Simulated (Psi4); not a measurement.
# AlHBrF (SMILES [F][AlH][Br]): B3LYP/cc-pVDZ

What is the vertical singlet–triplet gap of AlHBrF at B3LYP/cc-pVDZ? 

The calculation is run with Psi4 1.11.

### Step 1. Starting point

The species is AlHBrF (4 atoms), meant as a singlet with charge 0. As SMILES, `[F][AlH][Br]`. The coordinates come from a PBE0-D4/def2-TZVP relaxation.

Bond lengths: F1–Al2 1.641 Å, Al2–Br3 2.237 Å, Al2–H4 1.563 Å. Angles: F1–Al2–Br3 117.7°, F1–Al2–H4 119.7°, Br3–Al2–H4 122.6°.

### Step 2. Energy and forces at B3LYP/cc-pVDZ

calc.dat reads:

```
memory 1600 MB

molecule {
  0 1
  F
  Al 1 r2
  Br 2 r3 1 a3
  H 2 r4 1 a4 3 d4

  r2 = 1.640878
  r3 = 2.236947
  a3 = 117.71446
  r4 = 1.562875
  a4 = 119.7128
  d4 = -179.9912
  symmetry c1
  no_reorient
  no_com
}

set {
  basis cc-pVDZ
  puream true
  e_convergence 1e-09
  d_convergence 1e-08
  scf_type pk
  dft_radial_points 99
  dft_spherical_points 590
}

e_tot, wfn = gradient("b3lyp", return_wfn=True)
oeprop(wfn, "QUADRUPOLE", "DIPOLE", "MAYER_INDICES", title="B3LYP")
```

Launch:

```
psi4 calc.dat calc.out -n 1
```

calc.out:

```text
[...]
  Running in c1 symmetry.
[...]
  Nuclear repulsion =  207.028639397179461
[...]
  Multiplicity = 1
[...]
  Nalpha       = 29
  Nbeta        = 29
[...]
    Number of basis functions: 64
[...]
   @RKS iter   1: -2916.95697795377691   -1.61687e+00   1.20144e-02 ADIIS/DIIS
[...]
   @RKS iter  11: -2917.17772626532269   -1.36424e-12   3.72240e-09 DIIS
[...]
    Orbital Energies [Eh]
    ---------------------
    Doubly Occupied:
       1A   -482.881041     2A    -62.533713     3A    -56.349148
       4A    -56.348004     5A    -56.347639     6A    -56.119957
       7A    -24.676788     8A     -8.714363     9A     -6.539998
      10A     -6.534694    11A     -6.533434    12A     -4.203562
      13A     -2.759600    14A     -2.756318    15A     -2.753228
      16A     -2.651375    17A     -2.649919    18A     -2.648922
      19A     -2.644697    20A     -2.644652    21A     -1.160634
      22A     -0.781418    23A     -0.478919    24A     -0.420572
      25A     -0.418288    26A     -0.402715    27A     -0.345285
      28A     -0.320011    29A     -0.311111
[...]
  @RKS Final Energy: -2917.17772626532269
   => Energetics <=
    Nuclear Repulsion Energy =            207.0286393971794610
    One-Electron Energy =               -4471.9918830176775373
    Two-Electron Energy =                1445.0859933304352580
    DFT Exchange-Correlation Energy =     -97.3004759752592889
    Empirical Dispersion Energy =           0.0000000000000000
    VV10 Nonlocal Energy =                  0.0000000000000000
    Total Energy =                      -2917.1777262653222351
[...]
  -Total Gradient:
     Atom            X                  Y                   Z
    ------   -----------------  -----------------  -----------------
       1       -0.000002221606    -0.000142680793     0.029025667505
       2        0.000006344442    -0.007510207871    -0.023665657255
       3       -0.000001748554     0.008913368764    -0.004711331912
       4       -0.000002338249    -0.001239842773    -0.000554069370
[...]
 Multipole Moments:
 ------------------------------------------------------------------------------------
     Multipole            Electronic (a.u.)      Nuclear  (a.u.)        Total (a.u.)
 ------------------------------------------------------------------------------------
 L = 1.  Multiply by 2.5417464519 to convert [e a0] to [Debye]
 Dipole X            :          0.0003253           -0.0002111            0.0001142
 Dipole Y            :         -6.1437232            6.4433948            0.2996716
 Dipole Z            :          3.0199182           -2.6483350            0.3715832
 Magnitude           :                                                    0.4773649
 L = 2.  Multiply by 1.3450342976 to convert [e a0^2] to [Debye ang]
 Quadrupole XX       :        -24.2915760            0.0000002          -24.2915758
 Quadrupole XY       :          0.0024620           -0.0019063            0.0005557
[...]
```

Run time: 80 s. Hardware: 1 thread of Intel Xeon Platinum 8259CL at 2.50GHz (Skylake/Cascade Lake), shared host; peak memory 0.82 GiB.

### Step 3. The triplet: the energy at UB3LYP/cc-pVDZ

input.json reads:

```json
{
 "schema_name": "qcschema_input",
 "schema_version": 1,
 "molecule": {
  "schema_name": "qcschema_molecule",
  "schema_version": 2,
  "symbols": ["F", "Al", "Br", "H"],
  "geometry": [1.47228562, -1.5214185, 2.41903841, 0.25001077, 0.14399713, 0.10658055, -2.96044495, -1.55467768, -2.05602202, 1.34265041, 2.81814857, -0.50795838],
  "molecular_charge": 0,
  "molecular_multiplicity": 3,
  "fix_symmetry": "c1"
 },
 "driver": "energy",
 "model": {
  "method": "b3lyp",
  "basis": "cc-pVDZ"
 },
 "keywords": {
  "reference": "uks",
  "puream": true,
  "e_convergence": 1e-09,
  "d_convergence": 1e-08,
  "scf_type": "pk",
  "dft_radial_points": 99,
  "dft_spherical_points": 590,
  "maxiter": 200,
  "scf_properties": ["MAYER_INDICES", "QUADRUPOLE", "DIPOLE"]
 }
}
```

Launch:

```
psi4 --qcschema input.json -n 1 --memory 1600MB
```

stdout:

```text
[...]
  Running in c1 symmetry.
[...]
  Nuclear repulsion =  207.028601017629569
[...]
  Multiplicity = 3
[...]
  Nalpha       = 30
  Nbeta        = 28
[...]
    Number of basis functions: 64
[...]
   @UKS iter   1: -2916.78188046840660   -1.44177e+00   1.06797e-02 ADIIS/DIIS
[...]
   @UKS iter  16: -2916.95326599235295   -1.00044e-11   9.86166e-09 DIIS
[...]
   @S^2 Observed:                2.005404548E+00
[...]
    Orbital Energies [Eh]
    ---------------------
    Alpha Occupied:
       1A   -482.953533     2A    -62.605268     3A    -56.423013
       4A    -56.419371     5A    -56.418283     6A    -56.089238
       7A    -24.658775     8A     -8.786534     9A     -6.616641
      10A     -6.606817    11A     -6.601667    12A     -4.178549
      13A     -2.733209    14A     -2.731597    15A     -2.731193
      16A     -2.726549    17A     -2.725169    18A     -2.720994
      19A     -2.713890    20A     -2.713488    21A     -1.144179
      22A     -0.849628    23A     -0.490657    24A     -0.429633
      25A     -0.424678    26A     -0.403719    27A     -0.392437
      28A     -0.380223    29A     -0.369551    30A     -0.112243
    Alpha Virtual:
[...]
  @UKS Final Energy: -2916.95326599235295
   => Energetics <=
    Nuclear Repulsion Energy =            207.0286010176295690
    One-Electron Energy =               -4469.8610026744572679
    Two-Electron Energy =                1443.1197099453120245
    DFT Exchange-Correlation Energy =     -97.2405742808374782
    Empirical Dispersion Energy =           0.0000000000000000
    VV10 Nonlocal Energy =                  0.0000000000000000
    Total Energy =                      -2916.9532659923529536
[...]
 Multipole Moments:
 ------------------------------------------------------------------------------------
     Multipole            Electronic (a.u.)      Nuclear  (a.u.)        Total (a.u.)
 ------------------------------------------------------------------------------------
 L = 1.  Multiply by 2.5417464519 to convert [e a0] to [Debye]
 Dipole X            :         -5.9513466            5.2375308           -0.7138158
 Dipole Y            :         -3.1123857            3.3203016            0.2079159
 Dipole Z            :         -4.0330435            3.1740982           -0.8589453
 Magnitude           :                                                    1.1360234
 L = 2.  Multiply by 1.3450342976 to convert [e a0^2] to [Debye ang]
 Quadrupole XX       :       -231.2725393          202.5024386          -28.7701007
 Quadrupole XY       :        -49.0096578           51.6986703            2.6890124
[...]
```

The result, in JSON:

```text
{
 "driver": "energy",
 "model": {
  "method": "b3lyp",
  "basis": "cc-pVDZ"
 },
 "success": true,
 "return_result": -2916.953265992353,
 "properties": {
  "calcinfo_nbasis": 64,
  "calcinfo_nmo": 64,
  "calcinfo_nalpha": 30,
  "calcinfo_nbeta": 28,
  "calcinfo_natom": 4,
  "nuclear_repulsion_energy": 207.02860101762957,
  "return_energy": -2916.953265992353,
  "scf_one_electron_energy": -4469.861002674457,
  "scf_two_electron_energy": 1443.119709945312,
  "scf_xc_energy": -97.24057428083748,
  "scf_dipole_moment": [-0.7138158137292301, 0.20791591081330907, -0.8589453373162046],
  "scf_total_energy": -2916.953265992353,
  "scf_iterations": 16
 }
}
```

Wall time 32 s (1 thread of Intel Xeon Platinum 8259CL at 2.50GHz (Skylake/Cascade Lake), shared host); peak memory 0.82 GiB.

### Step 4. Outcome

Level: B3LYP/cc-pVDZ.

| quantity | value |
| --- | --- |
| singlet: total energy | -2917.17773 Eh |
| singlet: dipole moment | 1.21 D |
| singlet: HOMO energy | -8.47 eV |
| singlet: LUMO energy | -1.43 eV |
| singlet: HOMO–LUMO gap | 7.03 eV |
| singlet: largest force on an atom | 1.493 eV/Å |
| triplet: total energy | -2916.95327 Eh |
| triplet: dipole moment | 2.89 D |
| triplet: HOMO energy (highest over α and β) | -3.05 eV |
| triplet: ⟨S²⟩ | 2.005 |
| vertical energy of the triplet above the singlet | 6.108 eV |

**Reading.** At this shape the triplet lies 6.11 eV (589 kJ/mol) above the singlet. The largest force (singlet) is 1.49 eV/Å: the shape isn't a stationary point for this species at this level.
